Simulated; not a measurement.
# Os (omega type): how the settings move a single-point run

Aim: see which settings change the result for Os (omega type), by how much, and at what cost.

Computed with an electronic-structure code (reference: DFT, PBE, PAW with the program's default frozen-core files, scalar-relativistic, unless a step's input says otherwise).

1 further run of the same task is left out (it didn't finish).

### Step 1. Starting point

It takes space group P6/mmm (No. 191, hexagonal). Conventional cell: a = 3.232 Å, b = 3.232 Å, c = 1.948 Å, α = 90.00°, β = 90.00°, γ = 120.00°. Around Os (site symmetry 6/mmm) lie 14 Os at 1.95 to 2.10 Å. Os (site symmetry -6m2) has 11 Os at 1.87 to 2.10 Å as nearest neighbours.

As a file:

```
Os
1.0
     3.23167    0.00000    0.00000
    -1.61584    2.79871    0.00000
     0.00000    0.00000    1.94809
Os
3
Direct
  0.00000 0.00000 0.00000
  0.33333 0.66667 0.50000
  0.66667 0.33333 0.50000
```

### Step 2. The reference run

The input, input.yaml:

```yaml
crystal:
  lattice:
    - [3.2316749045, 0.0, 0.0]
    - [-1.6158374522, 2.7987125641, 0.0]
    - [0.0, 0.0, 1.9480861389]
  atoms:
    - { symbol: Os, position: [0.0, 0.0, 0.0] }
    - { symbol: Os, position: [0.3333333333, 0.6666666667, 0.5] }
    - { symbol: Os, position: [0.6666666667, 0.3333333333, 0.5] }
kpoints:
  mp_grid: { grid: [9, 9, 13] }
  band_path:
    path:
      - [0.0, 0.0, 0.0]
      - [0.5, 0.0, 0.0]
      - [0.3333333333, 0.3333333333, 0.0]
      - [0.0, 0.0, 0.0]
      - [0.0, 0.0, 0.5]
      - [0.5, 0.0, 0.5]
      - [0.3333333333, 0.3333333333, 0.5]
      - [0.0, 0.0, 0.5]
      - [0.5, 0.0, 0.5]
    npoints: 8
scf:
  occupations: { method: fermi_dirac, width: 0.1 }
hamiltonian:
  xc: pbe
  pseudopotentials: { kind: paw }
output:
  forces: true
  stress: true
  eigenvalues: true
  populations: true
  dos: { projected: true, de: 0.2, e_range: [-14, 8] }
  write_density: true
  write_potential: true
  elf: true
  volumetric_format: npy
```

Command:

```sh
$ dft run input.yaml --threads 1 --pin off --max-ram 3072MiB --backend cpu --events-out ev --progress --plain --runs-dir out
```

From the output:

```text
[...]
Basis set: ecut = 420 eV, 367 PW (Γ), exchange–correlation on 48×48×30 points (8 copies of the dense FFT grid, shifted against one another)
[...]
k-points: 84 of 1053
[...]
SCF iter   1: F=—  HF=-34169.141662 eV  |F-HF|=—  |Δ(HF+E_count)|=         —  Δρ=1.99e0  dr2=3.65e2  ethr=1.77e-3  ⟨swp⟩=6.9  Hψ=12558  notcnv=0
preconditioner: auto → LDOS  [metal: Δε(μ)=0.038 eV  Ē_g=30.797 eV  σ=0.100 eV  W_gap=0.09  n_scr=6 (ndim 8)  ℏωp=53.1 eV  f_vac=0.153  D(μ)=0.86/eV (n_scr^D=6)  β→1.0]
SCF iter   2: F=—  HF=-34090.780856 eV  |F-HF|=—  |Δ(HF+E_count)|=    7.84e1  Δρ=7.23e-1  dr2=9.33e1  ethr=1.77e-3  ⟨swp⟩=7.7  Hψ=9571  notcnv=0  defer=16
[...]
SCF iter   8: F=—  HF=-34059.669562 eV  |F-HF|=—  |Δ(HF+E_count)|=   3.04e-5  Δρ=3.55e-5  dr2=1.28e-7  ethr=8.24e-9  ⟨swp⟩=2.0  Hψ=4222  notcnv=0  defer=15
SCF iter   9: F=-34059.669562 eV  HF=-34059.669562 eV  |F-HF|=1.75e-9  |Δ(HF+E_count)|=   6.33e-8  Δρ=5.26e-6  dr2=2.30e-9  ethr=2.08e-10  ⟨swp⟩=12.5  Hψ=18242  notcnv=0
[...]
SCF converged after 9 iterations
Free energy (F): -34059.669562 eV
[...]
E sigma→0 (E₀):  -34059.652722 eV
[...]
Fermi energy:    67.593780 eV
[...]
  P = ⅓ Tr σ = 2518.3360 GPa (25183.360 kbar)
[...]
```

Wall time 5.7 s (1 thread of Arm Neoverse V1, shared host); peak memory 0.31 GiB.

### Step 3. Variant: occupations.method gaussian, occupations.width 0.05

Edit input.yaml of step 2 so:

```diff
@@ -24,3 +24,3 @@
 scf:
-  occupations: { method: fermi_dirac, width: 0.1 }
+  occupations: { method: gaussian, width: 0.05 }
 hamiltonian:
@@ -33,6 +33 @@
   populations: true
-  dos: { projected: true, de: 0.2, e_range: [-14, 8] }
-  write_density: true
-  write_potential: true
-  elf: true
-  volumetric_format: npy
```

Command:

```sh
$ dft run input.yaml --threads 1 --pin off --max-ram 3072MiB --backend cpu --events-out ev --progress --plain --runs-dir out
```

Log (excerpt; [...] marks lines left out):

```text
[...]
Pseudopotentials: kind: paw
Pseudopotential: Os, paw, valence charge 16, recommended cutoff 420 eV (normal)
Functional definition: PBE
[...]
Crystal: 3 atoms, lattice volume = 17.620 Å³
Basis set: ecut = 420 eV, 367 PW (Γ), exchange–correlation on 48×48×30 points (8 copies of the dense FFT grid, shifted against one another)
Bands: 29, of which v1, the nominal top of the filled ones, is band 24 counted from 1 (23 counted from 0)
Symmetry: 24 space group operations
Space group: P6/mmm (ITA 191), of the structure as read, at distance tolerance 2.6e-5 Å
k-points: 84 of 1053
[...]
SCF iter   1: F=—  HF=-34169.128365 eV  |F-HF|=—  |Δ(HF+E_count)|=         —  Δρ=1.99e0  dr2=3.65e2  ethr=1.77e-3  ⟨swp⟩=7.3  Hψ=12731  notcnv=0
[...]
SCF iter   9: F=-34059.654014 eV  HF=-34059.654014 eV  |F-HF|=6.22e-9  |Δ(HF+E_count)|=   1.93e-7  Δρ=1.03e-5  dr2=8.59e-9  ethr=2.08e-10  ⟨swp⟩=10.7  Hψ=13259  notcnv=0
[...]
NSCF: frozen V_eff on 65 k-points
SCF converged after 9 iterations
Free energy (F): -34059.654014 eV
[...]
E sigma→0 (E₀):  -34059.653320 eV
Entropy (-TS):   -0.001389 eV (-0.463 meV/atom)
Fermi energy:    67.592374 eV
[...]
--- Forces (eV/Å), atoms counted from 1 ---
  atom   1  Os    -0.00000000     0.00000000     0.00000000
  atom   2  Os     0.00000000    -0.00000000    -0.00000000
  atom   3  Os    -0.00000000     0.00000000     0.00000000
[...]
--- Stress (GPa, compression-positive) ---
     2517.391430       0.000000       0.000000
        0.000000    2517.391430      -0.000000
        0.000000      -0.000000    2519.929262
  P = ⅓ Tr σ = 2518.2374 GPa (25182.374 kbar)
--- Band table (eV; the first three rows and the last of 84) ---
[...]
--- Löwdin populations: 3 sites ---
  site symbol       q [e]
     0     Os     15.9213
     1     Os     15.8453
     2     Os     15.8453
  spilling = 0.008085 (of n_electrons = 48.000000)
```

It took 5.4 s on 1 thread of Arm Neoverse V1, shared host; peak memory 0.28 GiB.

Changing the smearing leaves the energy as it was (-0.2 meV/atom).

### Step 4. Variant: dr2_threshold 1.0e-09, dispersion d3bjatm

Edit input.yaml of step 2 so:

```diff
@@ -25,2 +25,3 @@
   occupations: { method: fermi_dirac, width: 0.1 }
+  convergence: { dr2_threshold: 1.0e-09 }
 hamiltonian:
@@ -28,2 +29,3 @@
   pseudopotentials: { kind: paw }
+  dispersion: d3bjatm
 output:
@@ -33,6 +35 @@
   populations: true
-  dos: { projected: true, de: 0.2, e_range: [-14, 8] }
-  write_density: true
-  write_potential: true
-  elf: true
-  volumetric_format: npy
```

Command:

```sh
$ dft run input.yaml --threads 1 --pin off --max-ram 3072MiB --backend cpu --events-out ev --progress --plain --runs-dir out
```

Log (excerpt; [...] marks lines left out):

```text
Warning: output.stress: scf.convergence.dr2_threshold = 1e-9 eV is looser than the 3e-10 eV advised for a printed stress (1e-10 eV for each atom of the cell: 3). What an SCF threshold leaves in a stress goes as its square root, and in the free energy as the threshold itself, and one [...]
[... 3 set-up lines as earlier in the session ...]
[...]
Crystal: 3 atoms, lattice volume = 17.620 Å³
Basis set: ecut = 420 eV, 367 PW (Γ), exchange–correlation on 48×48×30 points (8 copies of the dense FFT grid, shifted against one another)
Bands: 29, of which v1, the nominal top of the filled ones, is band 24 counted from 1 (23 counted from 0)
[... 2 set-up lines as earlier in the session ...]
k-points: 84 of 1053
[...]
SCF iter   1: F=—  HF=-34172.571677 eV  |F-HF|=—  |Δ(HF+E_count)|=         —  Δρ=1.99e0  dr2=3.65e2  ethr=1.77e-3  ⟨swp⟩=6.9  Hψ=12558  notcnv=0
[...]
SCF iter  10: F=-34063.099578 eV  HF=-34063.099578 eV  |F-HF|=7.28e-12  |Δ(HF+E_count)|=  8.59e-10  Δρ=5.00e-7  dr2=9.42e-12  ethr=2.08e-12  ⟨swp⟩=8.5  Hψ=11910  notcnv=0
[...]
NSCF: frozen V_eff on 65 k-points
SCF converged after 10 iterations
Free energy (F): -34063.099578 eV
[...]
E sigma→0 (E₀):  -34063.082737 eV
Entropy (-TS):   -0.033682 eV (-11.227 meV/atom)
Fermi energy:    67.593791 eV
[...]
--- Forces (eV/Å), atoms counted from 1 ---
  atom   1  Os    -0.00000000     0.00000000     0.00000000
  atom   2  Os     0.00000000     0.00000000    -0.00000000
  atom   3  Os     0.00000000    -0.00000000     0.00000000
[...]
--- Stress (GPa, compression-positive) ---
     2498.856541       0.000000       0.000000
        0.000000    2498.856541      -0.000000
        0.000000      -0.000000    2498.148878
  P = ⅓ Tr σ = 2498.6207 GPa (24986.207 kbar)
--- Band table (eV; the first three rows and the last of 84) ---
[...]
--- Löwdin populations: 3 sites ---
  site symbol       q [e]
     0     Os     15.9234
     1     Os     15.8441
     2     Os     15.8441
  spilling = 0.008092 (of n_electrons = 48.000000)
```

It took 6.6 s on 1 thread of Arm Neoverse V1, shared host; peak memory 0.29 GiB.

The energy moves by -1.14 eV/atom, nearly all of it the dispersion term itself (-1.14 eV/atom); that offset belongs to the model and is no gain or loss of stability; the pressure goes from 2518.3 to 2498.6 GPa.

### Step 5. Comparison

| run | ending | energy change | pressure (GPa) | gap (eV) | force (eV/Å) | cycles | time |
| --- | --- | --- | --- | --- | --- | --- | --- |
| reference | converged | 0 | 2518.3 | 0.00 | 0.00 | 9 | 5.7 s |
| 1: occupations.method gaussian, occupations.width 0.05 | converged | -0.2 meV/atom (σ→0) | 2518.2 | 0.00 | 0.00 | 9 | 5.4 s |
| 2: dr2_threshold 1.0e-09, dispersion d3bjatm | converged | -1.14 eV/atom (offset of the dispersion model) | 2498.6 | 0.00 | 0.00 | 10 | 6.6 s |

Times don't compare one to one where runs were asked for different outputs or read a saved state (see the inputs); cycles may leave out searches for a lower state.

Residual by cycle in the longest SCF loop of each run; runs are numbered as in the table. The quantity is the density residual dr2, in eV.

| cycle | reference | run 1 | run 2 |
| --- | --- | --- | --- |
| 1 | 365 | 365 | 365 |
| 2 | 93.3 | 161 | 93.3 |
| 3 | 8.92 | 11.4 | 8.92 |
| 4 | 0.12 | 0.215 | 0.12 |
| 5 | 0.0023 | 0.00254 | 0.0023 |
| 6 | 1.5e-4 | 2.7e-4 | 1.5e-4 |
| 7 | 4.0e-6 | 1.1e-5 | 4.0e-6 |
| 8 | 1.3e-7 | 4.0e-7 | 1.3e-7 |
| 9 | 2.3e-9 | 8.6e-9 | 2.3e-9 |
| 10 | - | - | 9.4e-12 |

«occupations.method gaussian, occupations.width 0.05» moves the energy by -0.2 meV/atom. The pressure spans 2498.6 to 2518.3 GPa over the reference and the converged variants. The structure is not at rest: the sound run finds 2518 GPa, so these are no properties of the relaxed crystal. 
